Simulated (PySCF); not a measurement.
**One shape, several levels: Si2H4Br2 (SMILES Br[SiH2][SiH2]Br)**

We compute a comparison of 6 runs (HF/STO-3G, HF/3-21G, HF/def2-SVP, B3LYP/6-31G*, PBE0/def2-SVP, B3LYP/def2-TZVP) of Si2H4Br2. Input form: a Python script.

Program for the calculation: PySCF 2.14.0.

**1. The molecule**

The species is Si2H4Br2 (8 atoms), meant as a singlet with charge 0. SMILES: `Br[SiH2][SiH2]Br`. The shape is that of a GFN2-xTB optimisation. This is one conformer, not always the lowest.

Bond lengths: Br1–Si2 2.235 Å, Si2–Si3 2.312 Å, Si3–Br4 2.234 Å, Si2–H5 1.459 Å, Si2–H6 1.459 Å, Si3–H7 1.459 Å, Si3–H8 1.459 Å. Some angles: Br1–Si2–Si3 106.7°, Si2–Si3–Br4 106.8°, Br1–Si2–H5 104.5°, Br1–Si2–H6 104.6°, Si3–Si2–H5 115.5°, Si3–Si2–H6 114.8°, Si2–Si3–H7 115.1°, Si2–Si3–H8 115.4°, Br4–Si3–H7 104.5°, Br4–Si3–H8 104.4°.

**2. Energy and forces at HF/STO-3G (run 1)**

The input, job.py:

```python
# Br[SiH2][SiH2]Br
import pyscf.grad
from pyscf import gto

mol = gto.Mole()
mol.atom = [
    ('Br', (-1.667650, 0.409530, 2.207090)),
    ('Si', (-0.394940, 0.984600, 0.461870)),
    ('Si', (0.415990, -0.980910, -0.446550)),
    ('Br', (1.478840, -0.429640, -2.333010)),
    ('H', (-1.284110, 1.754250, -0.401450)),
    ('H', (0.623280, 1.865330, 1.024560)),
    ('H', (1.426630, -1.662140, 0.355800)),
    ('H', (-0.598040, -1.941030, -0.868310)),
]
mol.max_memory = 1860
mol.basis = 'sto-3g'
mol.spin = 0
mol.verbose = 3
mol.build()

mf = mol.RHF()
mf.conv_tol = 1e-10
mf.kernel()
if not mf.converged:
    mf = mf.newton().run(mf.mo_coeff, mf.mo_occ)

energy = mf.e_tot
print('E(%s) = %.9f' % ('HF', energy))
grad = mf.Gradients().kernel()
mf.analyze()
```

Started as:

```console
OMP_NUM_THREADS=1 python job.py
```

Standard output:

```text
converged SCF energy = -5662.98066423323
[... 11 lines left out ...]
MO #2   energy= -484.421762027548  occ= 2
[... 6 lines left out ...]
MO #9   energy= -57.6988649776797  occ= 2
[... 6 lines left out ...]
MO #16  energy= -6.85426699421799  occ= 2
[... 6 lines left out ...]
MO #23  energy= -4.04290173162834  occ= 2
[... 6 lines left out ...]
MO #30  energy= -2.20956723174917  occ= 2
[... 6 lines left out ...]
MO #37  energy= -2.195031427798    occ= 2
[... 6 lines left out ...]
MO #44  energy= -0.464084454884623 occ= 2
[... 6 lines left out ...]
MO #51  energy= -0.288435965210204 occ= 2
[... 6 lines left out ...]
MO #58  energy= 0.599456056018798  occ= 0
[... 9 lines left out ...]
Dipole moment(X, Y, Z, Debye):  0.22777,  0.03521,  0.16290
```

Wall time 6.9 s (1 thread of Intel Xeon at 2.70GHz, shared host); peak memory 0.13 GiB.

**3. Energy and forces at HF/3-21G (run 2)**

The input, mol.xyz:

```xyz
8

Br    -1.667650     0.409530     2.207090
Si    -0.394940     0.984600     0.461870
Si     0.415990    -0.980910    -0.446550
Br     1.478840    -0.429640    -2.333010
H     -1.284110     1.754250    -0.401450
H      0.623280     1.865330     1.024560
H      1.426630    -1.662140     0.355800
H     -0.598040    -1.941030    -0.868310
```

The input, run.py:

```python
# Br[SiH2][SiH2]Br
import pyscf.grad
from pyscf import gto, scf

mol = gto.M(
    atom='mol.xyz',
    max_memory=1860,
    basis='3-21g',
    verbose=4,
    spin=0,
)

mf = scf.RHF(mol)
mf.conv_tol = 1e-10
mf.kernel()
if not mf.converged:
    mf = mf.newton().run(mf.mo_coeff, mf.mo_occ)

etot = mf.e_tot
print('Final energy', etot)
grad = mf.Gradients().kernel()
dip = mf.dip_moment()
pop, q = mf.mulliken_pop()
```

Started as:

```console
OMP_NUM_THREADS=1 python run.py
```

Standard output:

```text
PySCF version 2.14.0

[... 60 lines left out ...]
converged SCF energy = -5697.25933609891
Final energy -5697.259336098907
[... 11 lines left out ...]
Dipole moment(X, Y, Z, Debye):  0.21381,  0.03201,  0.15296
[... 87 lines left out ...]
charge of    7H =     -0.12660
```

Wall time 9.9 s (1 thread of Intel Xeon at 2.70GHz, shared host); peak memory 0.15 GiB.

Runs 3 to 5 aren't shown in full; the table further down has their settings and results.

**4. Energy and gradient at B3LYP/def2-TZVP (run 6)**

The input, calc.py:

```python
from pyscf import gto, dft

molecule = gto.M(
    atom='''
Br    -1.667650     0.409530     2.207090
Si    -0.394940     0.984600     0.461870
Si     0.415990    -0.980910    -0.446550
Br     1.478840    -0.429640    -2.333010
H     -1.284110     1.754250    -0.401450
H      0.623280     1.865330     1.024560
H      1.426630    -1.662140     0.355800
H     -0.598040    -1.941030    -0.868310
''',
    basis='def2-tzvp',
    max_memory=1860,
    verbose=4,
)

ks = dft.RKS(molecule)
ks.xc = 'b3lyp'
ks.grids.level = 5
ks.conv_tol = 1e-10
ks.kernel()
if not ks.converged:
    ks = ks.newton().run(ks.mo_coeff, ks.mo_occ)

e_final = ks.e_tot
print(f'total energy: {e_final:.8f} hartree')
grad = ks.nuc_grad_method().kernel()
ks.analyze()
```

Started as:

```console
OMP_NUM_THREADS=1 python calc.py
```

Standard output:

```text
PySCF version 2.14.0

[... 98 lines left out ...]
MO #2   energy= -482.857560173899  occ= 2
[... 23 lines left out ...]
MO #26  energy= -3.67237021718026  occ= 2
[... 23 lines left out ...]
MO #50  energy= -0.303043095035282 occ= 2
[... 23 lines left out ...]
MO #74  energy= 0.272685036762639  occ= 0
[... 23 lines left out ...]
MO #98  energy= 0.872302014830696  occ= 0
[... 23 lines left out ...]
MO #122 energy= 1.29953178463832   occ= 0
[... 23 lines left out ...]
MO #146 energy= 1.62217348690682   occ= 0
[... 23 lines left out ...]
MO #170 energy= 2.39676937435385   occ= 0
[... 23 lines left out ...]
MO #194 energy= 10.6881801597194   occ= 0
[... 205 lines left out ...]
Dipole moment(X, Y, Z, Debye):  0.12304,  0.02080,  0.08921
```

Run time: 2.8 min. Hardware: 1 thread of Intel Xeon at 2.70GHz, shared host; peak memory 2.9 GiB.

**5. The series**

```csv
run,level,Cartesian functions,integration grid,energy (Eh),dipole moment (D),HOMO energy (eV),LUMO energy (eV),wall time
1,HF/STO-3G,no,–,-5662.980664,0.28,-7.85,7.85,6.9 s
2,HF/3-21G,no,–,-5697.259336,0.26,-10.55,1.80,9.9 s
3,HF/def2-SVP,no,–,-5724.301594,0.20,-10.72,2.21,29 s
4,B3LYP/6-31G* (Cartesian functions),yes,5,-5729.242088,0.19,-7.76,-1.50,78 s
5,PBE0/def2-SVP,no,5,-5728.133907,0.16,-7.96,-1.25,72 s
6,B3LYP/def2-TZVP,no,5,-5729.905538,0.15,-7.81,-1.55,2.8 min
```

**6. What came out**

| quantity | value |
| --- | --- |
| run 6: total energy | -5729.90554 Eh |
| run 6: dipole moment | 0.15 D |
| run 6: HOMO energy | -7.81 eV |
| run 6: LUMO energy | -1.55 eV |
| run 6: HOMO–LUMO gap | 6.26 eV |
| run 6: largest force on an atom | 0.581 eV/Å |

**Reading.** The dipole moment (its size) runs from 0.15 D (B3LYP/def2-TZVP) to 0.28 D (HF/STO-3G). The two ends differ in method and basis. The HOMO–LUMO gap runs from 6.26 eV (B3LYP/def2-TZVP) to 15.70 eV (HF/STO-3G). Totals of different functionals can't be ranked against each other. In run 1 the basis is minimal, so the values are rough. All runs together took 6 min, the longest 2.8 min.
